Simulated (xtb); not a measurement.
**[BSiH3F3]− (SMILES [BH3-][Si](F)(F)F): GFN0-xTB**

Aim: the vertical singlet–triplet gap of [BSiH3F3]− at GFN0-xTB, from 2 runs. 

The results are computed with xtb 6.7.1.

2 further runs of the same task are left out: 2 set aside as unsound or not needed.

### Step 1. The structure to begin with

[BSiH3F3]− has 8 atoms, charge -1, and is taken as a singlet. As SMILES, `[BH3-][Si](F)(F)F`. The shape is that of a GFN2-xTB optimisation.

Bond lengths: B1–Si2 1.941 Å, Si2–F3 1.648 Å, Si2–F4 1.648 Å, Si2–F5 1.648 Å, B1–H6 1.218 Å, B1–H7 1.218 Å, B1–H8 1.219 Å. Some angles: B1–Si2–F3 122.4°, B1–Si2–F4 122.3°, B1–Si2–F5 122.5°, F3–Si2–F4 94.0°, F3–Si2–F5 94.0°, F4–Si2–F5 94.0°, Si2–B1–H6 110.9°, Si2–B1–H7 110.8°, Si2–B1–H8 111.0°, H6–B1–H7 108.0°.

### Step 2. Energy and forces at GFN0-xTB

File struc.xyz:

```xyz
8

B     -0.61870000    -0.30892000     0.90454000
Si     0.43631000     0.21902000    -0.63700000
F      2.08128000     0.12157000    -0.65667000
F      0.26111000    -0.49736000    -2.11080000
F      0.40556000     1.74873000    -1.24844000
H     -1.80731000    -0.14179000     0.69538000
H     -0.44470000    -1.48596000     1.16636000
H     -0.31355000     0.34471000     1.88662000
```

Command:

```sh
xtb struc.xyz --chrg -1 -u 0 --grad --json --gfn 0 --parallel 1 > struc.out 2> xtb.err
```

Log, shortened:

```text
* xtb version 6.7.1
[...]
          :  # basis functions                  32          :
[...]
          :  # electrons                        32          :
[...]
 Zeroth order Hamiltonian       ...        0 min,  0.000 sec ( 17.394%)
[...]
         ::                     SUMMARY                     ::
         :::::::::::::::::::::::::::::::::::::::::::::::::::::
         :: total energy             -17.901940104098 Eh    ::
         :: gradient norm              0.015990620788 Eh/a0 ::
         :: HOMO-LUMO gap              4.862282880189 eV    ::
         ::.................................................::
         :: H0 energy                -16.704661021507 Eh    ::
         :: repulsion energy           0.094206922140 Eh    ::
         :: electrostat energy        -1.289539902776 Eh    ::
         :: -> Gsolv                   0.000000000000 Eh    ::
         ::    -> Gsasa                0.000000000000 Eh    ::
         ::    -> Gshift               0.000000000000 Eh    ::
         :: dispersion energy         -0.001946101955 Eh    ::
         :: short-range corr.         -0.000000000000 Eh    ::
         :: add. restraining           0.000000000000 Eh    ::
         :: total charge              -1.000000000000 e     ::
         :::::::::::::::::::::::::::::::::::::::::::::::::::::
[...]
        16        2.0000           -0.3977976             -10.8246 (HOMO)
        17                         -0.2191120              -5.9623 (LUMO)
[...]
     #   Z          covCN         q      C6AA      α(0)
     1   5          3.691    -0.352    45.598    10.805
     2  14          3.055     0.583   186.172    28.826
     3   9          0.704    -0.368    13.188     4.184
     4   9          0.704    -0.368    13.188     4.184
     5   9          0.704    -0.369    13.189     4.185
     6   1          0.916    -0.042     3.898     3.088
     7   1          0.916    -0.042     3.897     3.087
     8   1          0.916    -0.042     3.900     3.089
[...]
     #   Z sym  total        # sym  WBO       # sym  WBO       # sym  WBO
 ---------------------------------------------------------------------------
     1   5      3.422 --     2      0.971     8      0.798     6      0.798
                             7      0.798
     2  14      3.984 --     1      0.971     5      0.945     3      0.945
                             4      0.945
     3   9      0.997 --     2      0.945
     4   9      0.997 --     2      0.945
     5   9      0.998 --     2      0.945
     6   1      0.862 --     1      0.798
     7   1      0.862 --     1      0.798
     8   1      0.862 --     1      0.798
 ---------------------------------------------------------------------------
[...]
          | TOTAL ENERGY              -17.901940104098 Eh   |
          | GRADIENT NORM               0.015990620788 Eh/α |
          | HOMO-LUMO GAP               4.862282880189 eV   |
           -------------------------------------------------
[...]
```

Standard error:

```text
normal termination of xtb
```

Wall time 0.03 s (1 thread of Arm Neoverse N1, shared host).

### Step 3. The triplet at the same level

File coord:

```
$coord angs
    -0.6187000    -0.3089200     0.9045400  B
     0.4363100     0.2190200    -0.6370000  Si
     2.0812800     0.1215700    -0.6566700  F
     0.2611100    -0.4973600    -2.1108000  F
     0.4055600     1.7487300    -1.2484400  F
    -1.8073100    -0.1417900     0.6953800  H
    -0.4447000    -1.4859600     1.1663600  H
    -0.3135500     0.3447100     1.8866200  H
$end
```

Command:

```sh
xtb coord --gfn 0 --grad --chrg -1 -u 2 | tee out.txt
```

Log, shortened:

```text
* xtb version 6.7.1
[...]
          :  # basis functions                  32          :
[...]
          :  # electrons                        32          :
[...]
 Zeroth order Hamiltonian       ...        0 min,  0.000 sec ( 16.388%)
[...]
         ::                     SUMMARY                     ::
         :::::::::::::::::::::::::::::::::::::::::::::::::::::
         :: total energy             -17.724545573547 Eh    ::
         :: gradient norm              0.101335508326 Eh/a0 ::
         :: HOMO-LUMO gap              0.001422668028 eV    ::
         ::.................................................::
         :: H0 energy                -16.527266490955 Eh    ::
         :: repulsion energy           0.094206922140 Eh    ::
         :: electrostat energy        -1.289539902776 Eh    ::
         :: -> Gsolv                   0.000000000000 Eh    ::
         ::    -> Gsasa                0.000000000000 Eh    ::
         ::    -> Gshift               0.000000000000 Eh    ::
         :: dispersion energy         -0.001946101955 Eh    ::
         :: short-range corr.         -0.000000000000 Eh    ::
         :: add. restraining           0.000000000000 Eh    ::
         :: total charge              -1.000000000000 e     ::
         :::::::::::::::::::::::::::::::::::::::::::::::::::::
[...]
        17        0.5069           -0.2191120              -5.9623 (HOMO)
        18        0.4931           -0.2190597              -5.9609 (LUMO)
[...]
     #   Z          covCN         q      C6AA      α(0)
     1   5          3.691    -0.352    45.598    10.805
     2  14          3.055     0.583   186.172    28.826
     3   9          0.704    -0.368    13.188     4.184
     4   9          0.704    -0.368    13.188     4.184
     5   9          0.704    -0.369    13.189     4.185
     6   1          0.916    -0.042     3.898     3.088
     7   1          0.916    -0.042     3.897     3.087
     8   1          0.916    -0.042     3.900     3.089
[...]
          | TOTAL ENERGY              -17.724545573547 Eh   |
          | GRADIENT NORM               0.101335508326 Eh/α |
          | HOMO-LUMO GAP               0.001422668028 eV   |
           -------------------------------------------------
[...]
```

Standard error:

```text
normal termination of xtb
```

It took 0.03 s on 1 thread of Arm Neoverse N1, shared host.

### Step 4. What came out

Level: GFN0-xTB.

```
                                        quantity         value
                           singlet: total energy  -17.90194 Eh
                            singlet: HOMO energy     -10.82 eV
                            singlet: LUMO energy      -5.96 eV
                          singlet: HOMO–LUMO gap       4.86 eV
                      singlet: dispersion energy  -5.11 kJ/mol
               singlet: largest force on an atom    0.695 eV/Å
         singlet: mean polarisability (D4 model)    61.4 bohr³
                           triplet: total energy  -17.72455 Eh
            triplet: HOMO energy (partly filled)      -5.96 eV
                            triplet: LUMO energy      -5.96 eV
                      triplet: dispersion energy  -5.11 kJ/mol
               triplet: largest force on an atom    3.115 eV/Å
         triplet: mean polarisability (D4 model)    61.4 bohr³
vertical energy of the triplet above the singlet      4.827 eV
```

The method runs without spin polarisation, so open shells lack the exchange term that lowers high spin: such gaps come out too high and can have the wrong sign. The largest force (singlet) is 0.69 eV/Å: the shape isn't a stationary point for this species at this level. At this shape the triplet lies 4.83 eV (111 kcal/mol) above the singlet. For an anion a state so high probably lies above electron detachment.
